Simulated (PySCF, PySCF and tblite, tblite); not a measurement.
# C₄H₁₃BN₂: a path driven as rotation about a bond, and NMR exchange

How fast is rotation about a bond in C₄H₁₃BN₂ (`CCNB(C)NC`), and when do the exchanging lines merge?

Computed with tblite 0.8.0 (tight binding) and PySCF 2.14.0 (DFT, with response routines of our own); each step states its level. Atoms count from 0 throughout.

## 1. The starting structure

20 atoms, charge 0, multiplicity 1; geometry from: force field or distance geometry start.

Bonds of the start (Å): B3–C4 1.60, B3–N5 1.53, C0–C1 1.54, C0–H7 1.10, C0–H8 1.11, C0–H9 1.11, C1–H10 1.12, C1–H11 1.11, C1–N2 1.45, C4–H13 1.10, C4–H14 1.11, C4–H15 1.11, C6–H17 1.10, C6–H18 1.12, C6–H19 1.12, N2–B3 1.54, N2–H12 1.04, N5–C6 1.46, N5–H16 1.05.

## 2. GFN2-xTB relaxation, start minimum

Job settings and geometry (Å):

```
{"job": {"xc": "GFN2-xTB", "basis": "xTB", "kind": "relax"}, "charge": 0, "multiplicity": 1}
C      2.969600    -0.004400    -0.087600
C      1.469800     0.170500     0.194900
N      0.693500    -0.395300    -0.893600
B     -0.809500    -0.367800    -0.560600
C     -1.591400    -1.757800    -0.442600
N     -1.577200     0.950700    -0.439000
C     -1.971600     1.187500     0.947700
H      3.211600    -1.072800    -0.210900
H      3.240000     0.545500    -1.010700
H      3.551800     0.401900     0.763500
H      1.244200    -0.370000     1.153800
H      1.252500     1.246700     0.339700
H      0.809800     0.210100    -1.733700
H     -2.666400    -1.575600    -0.277200
H     -1.469400    -2.311700    -1.395200
H     -1.179100    -2.350200     0.401900
H     -0.923800     1.728600    -0.707600
H     -2.497600     2.155400     1.021000
H     -2.679700     0.401000     1.300600
H     -1.082200     1.218600     1.632600
```

Launch:

```sh
> OMP_NUM_THREADS=1 python ens_run.py task.json out
```

The driver reads the study from task.json and runs its stages one after another.

The program printed:

```text
step      E/eV     max force
  0    -605.64768    2.787
  1    -605.88121    1.891
  2    -606.03349    0.950
  3    -606.06199    0.485
  4    -606.08576    0.422
  5    -606.10362    0.446
  6    -606.14074    0.438
  7    -606.16365    0.378
  8    -606.18349    0.336
  9    -606.20332    0.376
 10    -606.22566    0.403
 11    -606.24849    0.404
 12    -606.27009    0.332
 13    -606.29093    0.329
 14    -606.31462    0.349
 15    -606.34018    0.411
 16    -606.36210    0.328
 17    -606.37804    0.252
 18    -606.39194    0.294
 19    -606.40934    0.302
 20    -606.42953    0.313
 21    -606.44972    0.362
 22    -606.46877    0.360
 23    -606.48404    0.448
 24    -606.50585    0.372
 25    -606.52481    0.409
 26    -606.53840    0.346
 27    -606.54901    0.323
 28    -606.57087    0.313
 29    -606.58607    0.337
 30    -606.61055    0.357
 31    -606.63372    0.443
 32    -606.67019    0.471
 33    -606.71359    0.611
 34    -606.76912    0.572
 35    -606.79984    0.560
 36    -606.84543    0.421
 37    -606.88311    0.447
 38    -606.93202    0.383
 39    -606.95115    0.329
 40    -606.97092    0.294
 41    -606.98593    0.290
 42    -607.00507    0.327
 43    -607.01953    0.754
 44    -607.03335    0.390
 45    -607.04919    0.327
 46    -607.06804    0.303
 47    -607.08029    0.314
 48    -607.10057    0.306
 49    -607.11657    0.273
 50    -607.12901    0.277
 51    -607.13968    0.294
 52    -607.14477    0.499
 53    -607.14100    0.604
 54    -607.15173    0.125
 55    -607.15333    0.115
 56    -607.15807    0.120
 57    -607.16087    0.112
 58    -607.16756    0.153
 59    -607.17361    0.182
 60    -607.18122    0.233
 61    -607.18943    0.240
 62    -607.19826    0.186
 63    -607.20472    0.161
 64    -607.20848    0.114
 65    -607.21114    0.102
 66    -607.21384    0.120
 67    -607.21690    0.131
 68    -607.21970    0.148
 69    -607.22208    0.121
 70    -607.22421    0.111
 71    -607.22707    0.098
 72    -607.22986    0.107
 73    -607.23182    0.088
 74    -607.23320    0.071
 75    -607.23487    0.083
 76    -607.23694    0.102
 77    -607.23913    0.092
 78    -607.24099    0.094
 79    -607.24259    0.077
 80    -607.24424    0.078
 81    -607.24579    0.188
 82    -607.24777    0.097
 83    -607.24957    0.062
 84    -607.25033    0.050
 85    -607.25080    0.047
 86    -607.25131    0.043
 87    -607.25168    0.041
 88    -607.25198    0.038
 89    -607.25220    0.031
 90    -607.25243    0.031
 91    -607.25269    0.034
 92    -607.25299    0.040
 93    -607.25328    0.043
 94    -607.25354    0.040
 95    -607.25384    0.039
 96    -607.25426    0.049
 97    -607.25476    0.061
 98    -607.25523    0.061
 99    -607.25557    0.054
100    -607.25586    0.051
101    -607.25616    0.051
102    -607.25650    0.050
103    -607.25682    0.038
104    -607.25709    0.038
105    -607.25735    0.035
106    -607.25762    0.031
107    -607.25786    0.032
108    -607.25807    0.029
109    -607.25832    0.033
110    -607.25861    0.040
111    -607.25896    0.041
112    -607.25932    0.044
113    -607.25971    0.048
114    -607.26010    0.043
115    -607.26056    0.056
116    -607.26101    0.053
117    -607.26156    0.043
118    -607.26194    0.040
119    -607.26231    0.042
120    -607.26279    0.051
121    -607.26343    0.051
122    -607.26428    0.054
123    -607.26524    0.064
124    -607.26607    0.083
125    -607.26562    0.134
126    -607.26705    0.057
127    -607.26742    0.045
128    -607.26823    0.059
129    -607.26881    0.064
130    -607.26952    0.059
131    -607.27013    0.054
132    -607.27074    0.058
133    -607.27126    0.057
134    -607.27171    0.057
135    -607.27205    0.042
136    -607.27225    0.030
137    -607.27240    0.037
138    -607.27264    0.035
139    -607.27278    0.020
140    -607.27288    0.023
141    -607.27297    0.027
142    -607.27308    0.033
143    -607.27320    0.030
144    -607.27329    0.025
145    -607.27336    0.018
146    -607.27343    0.019
147    -607.27350    0.020
148    -607.27354    0.014
149    -607.27357    0.012
150    -607.27360    0.013
151    -607.27362    0.013
152    -607.27365    0.010
153    -607.27367    0.009
154    -607.27369    0.009
155    -607.27370    0.008
156    -607.27371    0.007
157    -607.27372    0.006
158    -607.27373    0.006
159    -607.27373    0.005
160    -607.27374    0.005
161    -607.27374    0.005
162    -607.27374    0.004
163    -607.27375    0.004
164    -607.27375    0.004
165    -607.27375    0.003
166    -607.27376    0.004
167    -607.27376    0.003
168    -607.27376    0.004
169    -607.27376    0.004
170    -607.27376    0.004
171    -607.27377    0.004
172    -607.27377    0.003
173    -607.27377    0.004
174    -607.27378    0.004
175    -607.27378    0.005
176    -607.27379    0.006
177    -607.27380    0.009
178    -607.27382    0.011
179    -607.27384    0.014
180    -607.27387    0.015
181    -607.27391    0.014
182    -607.27397    0.018
183    -607.27405    0.023
184    -607.27417    0.023
185    -607.27430    0.023
186    -607.27443    0.023
187    -607.27455    0.023
188    -607.27445    0.068
189    -607.27476    0.026
190    -607.27486    0.024
191    -607.27511    0.049
192    -607.27525    0.024
193    -607.27533    0.022
194    -607.27547    0.037
195    -607.27557    0.018
196    -607.27564    0.015
197    -607.27575    0.015
198    -607.27581    0.018
199    -607.27591    0.021
200    -607.27603    0.023
201    -607.27614    0.022
202    -607.27624    0.026
203    -607.27634    0.031
204    -607.27645    0.029
205    -607.27657    0.033
206    -607.27672    0.040
207    -607.27693    0.025
208    -607.27713    0.028
209    -607.27737    0.034
210    -607.27759    0.045
211    -607.27793    0.048
212    -607.27828    0.047
213    -607.27882    0.051
214    -607.27906    0.041
215    -607.27937    0.067
216    -607.27980    0.045
217    -607.28047    0.040
218    -607.28092    0.047
219    -607.28117    0.061
220    -607.28150    0.046
221    -607.28195    0.043
222    -607.28219    0.045
223    -607.28256    0.049
224    -607.28318    0.046
225    -607.28363    0.044
226    -607.28394    0.064
227    -607.28414    0.062
228    -607.28442    0.033
229    -607.28466    0.035
230    -607.28491    0.044
231    -607.28524    0.043
232    -607.28556    0.043
233    -607.28596    0.037
234    -607.28633    0.040
235    -607.28666    0.046
236    -607.28701    0.060
237    -607.28755    0.054
238    -607.28870    0.048
239    -607.28921    0.051
240    -607.28994    0.094
241    -607.29042    0.077
242    -607.29098    0.053
243    -607.29152    0.063
244    -607.29193    0.060
245    -607.29253    0.042
246    -607.29311    0.049
247    -607.29350    0.050
248    -607.29401    0.041
249    -607.29510    0.056
250    -607.29530    0.034
251    -607.29550    0.027
252    -607.29571    0.028
253    -607.29585    0.032
254    -607.29597    0.031
255    -607.29606    0.023
256    -607.29614    0.019
257    -607.29618    0.019
258    -607.29623    0.016
259    -607.29628    0.017
260    -607.29635    0.018
261    -607.29642    0.021
262    -607.29649    0.025
263    -607.29657    0.024
264    -607.29666    0.026
265    -607.29678    0.022
266    -607.29690    0.027
267    -607.29703    0.022
268    -607.29717    0.026
269    -607.29734    0.029
270    -607.29753    0.028
271    -607.29778    0.034
272    -607.29801    0.038
273    -607.29839    0.047
274    -607.29870    0.057
275    -607.29799    0.151
276    -607.29915    0.036
277    -607.29934    0.030
278    -607.29957    0.094
279    -607.30006    0.041
280    -607.30023    0.043
281    -607.30040    0.085
282    -607.30075    0.037
283    -607.30097    0.033
284    -607.30179    0.108
285    -607.30249    0.039
286    -607.30297    0.040
287    -607.30144    0.190
288    -607.30369    0.034
289    -607.30401    0.033
290    -607.30426    0.110
291    -607.30490    0.032
292    -607.30516    0.029
293    -607.30577    0.037
294    -607.30594    0.029
295    -607.30620    0.022
296    -607.30632    0.025
297    -607.30642    0.020
298    -607.30655    0.024
299    -607.30667    0.023
300    -607.30675    0.025
301    -607.30681    0.013
302    -607.30686    0.012
303    -607.30692    0.014
304    -607.30696    0.014
305    -607.30700    0.011
306    -607.30702    0.009
307    -607.30704    0.008
308    -607.30706    0.009
309    -607.30709    0.011
310    -607.30711    0.011
311    -607.30713    0.012
312    -607.30716    0.011
313    -607.30720    0.011
314    -607.30724    0.012
315    -607.30727    0.013
316    -607.30730    0.011
317    -607.30732    0.007
318    -607.30733    0.006
319    -607.30734    0.006
320    -607.30735    0.007
321    -607.30736    0.007
322    -607.30736    0.004
323    -607.30737    0.004
324    -607.30737    0.003
```

Gain 1.660 eV; displacement 1.26 Å root mean square.

## 3. Relaxed scan, rotation

Job settings and geometry (Å):

```
{"job": {"xc": "GFN2-xTB", "basis": "xTB", "coordinate": [["t", [4, 3, 2, 1], 0.25], ["t", [4, 3, 2, 12], 0.25], ["t", [5, 3, 2, 1], 0.25], ["t", [5, 3, 2, 12], 0.25]], "kind": "drive"}, "charge": 0, "multiplicity": 1}
C      2.637838     0.535604    -0.678178
C      1.954464    -0.126176     0.522854
N      0.804015    -0.909412     0.141166
B     -0.548757    -0.515314     0.056637
C     -1.620948    -1.580843    -0.457776
N     -0.939179     0.782187     0.427601
C     -2.269743     1.333923     0.466812
H      2.986726    -0.221243    -1.377379
H      1.932448     1.180656    -1.196204
H      3.489280     1.129239    -0.354094
H      2.677547    -0.769399     1.039010
H      1.639053     0.645244     1.230587
H      1.059334    -1.810048    -0.230638
H     -2.154789    -1.221874    -1.335833
H     -1.158197    -2.527105    -0.728517
H     -2.368991    -1.797106     0.302693
H     -0.245458     1.443416     0.740523
H     -2.345496     2.226208    -0.164961
H     -2.980296     0.595847     0.105478
H     -2.554000     1.616873     1.487183
```

The program printed:

```text
point  coordinate     E/eV
  0     16.500     -607.27373
  1     30.900     -607.17527
  2     45.600     -607.02120
  3     60.600     -606.84094
  4     76.300     -606.70677
  5     92.500     -606.68352
  6    108.100     -606.77171
  7    123.500     -606.91448
  8    138.400     -607.07229
  9    153.000     -607.19777
 10    167.500     -607.26894
 11    182.000     -607.28362
```

The highest point is number 5, 13.6 kcal/mol above the first.

## 4. Nudged elastic band, leg 1

Changed since step 3:

```diff
@@ -1,2 +1,2 @@
-{"job": {"xc": "GFN2-xTB", "basis": "xTB", "coordinate": [["t", [4, 3, 2, 1], 0.25], ["t", [4, 3, 2, 12], 0.25], ["t", [5, 3, 2, 1], 0.25], ["t", [5, 3, 2, 12], 0.25]], "kind": "drive"}, "charge": 0, "multiplicity": 1}
+{"job": {"xc": "GFN2-xTB", "basis": "xTB", "kind": "neb"}, "charge": 0, "multiplicity": 1}
 C      2.637838     0.535604    -0.678178
```

The program printed:

```text
image   E - E0 / eV
  0       0.0000
  1       0.1218
  2       0.3981
  3       0.6114
  4       0.3036
  5       0.0724
  6       0.0164
```

The highest point is number 3, 14.1 kcal/mol above the first.

## 5. Saddle search, leg 1

Job settings and geometry (Å):

```
{"job": {"xc": "GFN2-xTB", "basis": "xTB", "kind": "saddle"}, "charge": 0, "multiplicity": 1}
C      2.579876     0.723788     0.013215
C      1.929050    -0.651601     0.220999
N      0.790629    -0.904760    -0.637149
B     -0.569674    -0.520682    -0.222276
C     -1.579976    -1.646365     0.279939
N     -0.964168     0.811275    -0.308815
C     -2.228023     1.411085     0.054602
H      2.903830     0.830493    -1.021596
H      1.878031     1.523782     0.240045
H      3.448728     0.835376     0.657905
H      2.690224    -1.423738     0.040080
H      1.598012    -0.744267     1.257975
H      1.019368    -0.661419    -1.591634
H     -2.476391    -1.665101    -0.338470
H     -1.130185    -2.632886     0.226832
H     -1.905831    -1.487400     1.305698
H     -0.300301     1.501385    -0.633118
H     -2.642319     1.983664    -0.780019
H     -2.932289     0.630554     0.327927
H     -2.108591     2.086816     0.907860
```

The program printed:

```text
step      E/eV     max force
  0    -606.69598   0.0616
  1    -606.68993   0.0474
  2    -606.68315   0.1633
  3    -606.68782   0.0308
  4    -606.68489   0.0539
  5    -606.68283   0.0785
  6    -606.68217   0.0657
  7    -606.68233   0.0193
  8    -606.68234   0.0033
lowest wavenumbers (cm-1): -168.0 73.4 90.6 113.6 130.7 211.4
```

Point group C1; 1 imaginary mode, 168i cm⁻¹, carried by H12, C4, N2, C0. Steps downhill from it reached both ends.

## 6. Saddle search, other pyramid

Job settings and geometry (Å):

```
{"job": {"xc": "GFN2-xTB", "basis": "xTB", "kind": "saddle"}, "charge": 0, "multiplicity": 1}
C      0.761307    -3.330925    -1.550859
C      1.067769    -1.832433    -1.710344
N      0.803671    -1.002165    -0.557666
B     -0.559428    -0.564028    -0.203985
C     -1.640269    -1.656043     0.222317
N     -0.893706     0.785127    -0.256024
C     -2.148957     1.425019     0.065142
H      1.256489    -3.726310    -0.665050
H     -0.308885    -3.502481    -1.461000
H      1.121865    -3.877757    -2.419391
H      2.129523    -1.727142    -1.970077
H      0.480449    -1.435286    -2.542272
H      1.366449    -1.290560     0.230772
H     -2.520557    -1.625648    -0.417025
H     -1.231384    -2.660172     0.169875
H     -1.983693    -1.497400     1.243042
H     -0.197339     1.454373    -0.553166
H     -2.548355     1.956576    -0.803911
H     -2.869236     0.673575     0.375470
H     -2.022466     2.145772     0.878810
```

The program printed:

```text
step      E/eV     max force
  0    -606.64488   0.5360
  1    -606.68014   0.3330
  2    -606.70107   0.1312
  3    -606.70245   0.3697
  4    -606.70582   0.0610
  5    -606.70778   0.0722
  6    -606.70883   0.0353
  7    -606.70912   0.1475
  8    -606.70933   0.0292
  9    -606.70982   0.0524
 10    -606.71025   0.0632
 11    -606.71073   0.0427
 12    -606.71102   0.0466
 13    -606.71119   0.0192
 14    -606.71110   0.0801
 15    -606.71131   0.0105
 16    -606.71133   0.0234
 17    -606.71135   0.0068
 18    -606.71136   0.0017
lowest wavenumbers (cm-1): -118.6 81.2 83.4 112.2 136.9 207.7
```

Point group C1; 1 imaginary mode, 119i cm⁻¹, carried by C0, N2, C4, H12. Steps downhill from it reached both ends.

## 7. Shieldings, start: PBE0/pcSseg-1

Job settings and geometry (Å):

```
{"job": {"kind": "nmr", "xc": "PBE0", "basis": "pcSseg-1", "pop": false}, "charge": 0, "multiplicity": 1}
C      2.637838     0.535604    -0.678178
C      1.954464    -0.126176     0.522854
N      0.804015    -0.909412     0.141166
B     -0.548757    -0.515314     0.056637
C     -1.620948    -1.580843    -0.457776
N     -0.939179     0.782187     0.427601
C     -2.269743     1.333923     0.466812
H      2.986726    -0.221243    -1.377379
H      1.932448     1.180656    -1.196204
H      3.489280     1.129239    -0.354094
H      2.677547    -0.769399     1.039010
H      1.639053     0.645244     1.230587
H      1.059334    -1.810048    -0.230638
H     -2.154789    -1.221874    -1.335833
H     -1.158197    -2.527105    -0.728517
H     -2.368991    -1.797106     0.302693
H     -0.245458     1.443416     0.740523
H     -2.345496     2.226208    -0.164961
H     -2.980296     0.595847     0.105478
H     -2.554000     1.616873     1.487183
```

The program printed:

```text
coarse grid: 15616 points
cycle   1  E = -294.1816785526  dE =  6.022e-01  |g| = 5.551e-01  |ddm| = 3.662e+00
cycle   2  E = -294.1650304547  dE =  1.665e-02  |g| = 6.309e-01  |ddm| = 1.040e+00
cycle   3  E = -294.2607250008  dE = -9.569e-02  |g| = 5.244e-02  |ddm| = 5.738e-01
cycle   4  E = -294.2611325072  dE = -4.075e-04  |g| = 2.715e-02  |ddm| = 4.745e-02
cycle   5  E = -294.2612882683  dE = -1.558e-04  |g| = 4.178e-03  |ddm| = 1.908e-02
cycle   6  E = -294.2612919187  dE = -3.650e-06  |g| = 9.394e-04  |ddm| = 3.703e-03
final grid: 147864 points
cycle   7  E = -294.2961854377  dE = -4.794e-05  |g| = 9.811e-03  |ddm| = 2.814e-02
cycle   8  E = -294.2961790279  dE =  6.410e-06  |g| = 1.126e-02  |ddm| = 1.612e-02
cycle   9  E = -294.2962090082  dE = -2.998e-05  |g| = 7.148e-04  |ddm| = 8.432e-03
cycle  10  E = -294.2962091063  dE = -9.807e-08  |g| = 2.401e-04  |ddm| = 5.807e-04
cycle  11  E = -294.2962091178  dE = -1.156e-08  |g| = 4.360e-05  |ddm| = 1.745e-04
cycle  12  E = -294.2962091182  dE = -3.339e-10  |g| = 2.016e-05  |ddm| = 4.292e-05
converged SCF energy = -294.2962091182

GIAO shielding tensors (ppm)
atom      isotropic    diamagn.    paramagn.     s11        s22        s33       span
  0 C      164.770     248.078     -83.308    144.691    163.438    186.181     41.491
  1 C      147.077     244.022     -96.945    121.262    151.659    168.309     47.047
  2 N      172.258     324.209    -151.951    122.398    184.411    209.966     87.568
  3 B       74.625     196.414    -121.789     54.511     62.161    107.203     52.692
  4 C      186.516     253.521     -67.006    181.483    185.422    192.642     11.159
  5 N      197.404     325.103    -127.700    134.733    219.511    237.967    103.234
  6 C      153.902     241.970     -88.068    130.930    145.328    185.448     54.518
  7 H       30.754      29.946       0.808     27.223     28.932     36.106      8.883
  8 H       30.577      31.769      -1.192     26.459     30.620     34.652      8.193
  9 H       30.865      28.529       2.335     26.729     27.642     38.223     11.493
 10 H       28.812      29.582      -0.770     23.011     28.307     35.119     12.108
 11 H       28.850      32.576      -3.725     24.422     29.716     32.414      7.992
 12 H       29.327      35.880      -6.553     21.417     30.990     35.575     14.158
 13 H       31.448      32.060      -0.612     27.340     29.587     37.416     10.077
 14 H       32.077      32.453      -0.376     27.536     30.866     37.828     10.292
 15 H       31.420      31.231       0.189     27.125     29.498     37.637     10.512
 16 H       29.703      36.992      -7.289     20.356     32.352     36.401     16.045
 17 H       28.786      28.206       0.580     23.621     26.813     35.924     12.303
 18 H       28.802      29.551      -0.749     24.079     29.557     32.770      8.691
 19 H       28.802      27.612       1.190     23.540     26.680     36.186     12.646
```

It took 23 s on 1 thread of Arm Neoverse V1, shared host; peak memory 0.85 GiB.

In short: HOMO -6.07 eV, LUMO 1.32 eV; dipole 1.06 D.

(Part 1 of 2 ends here.)
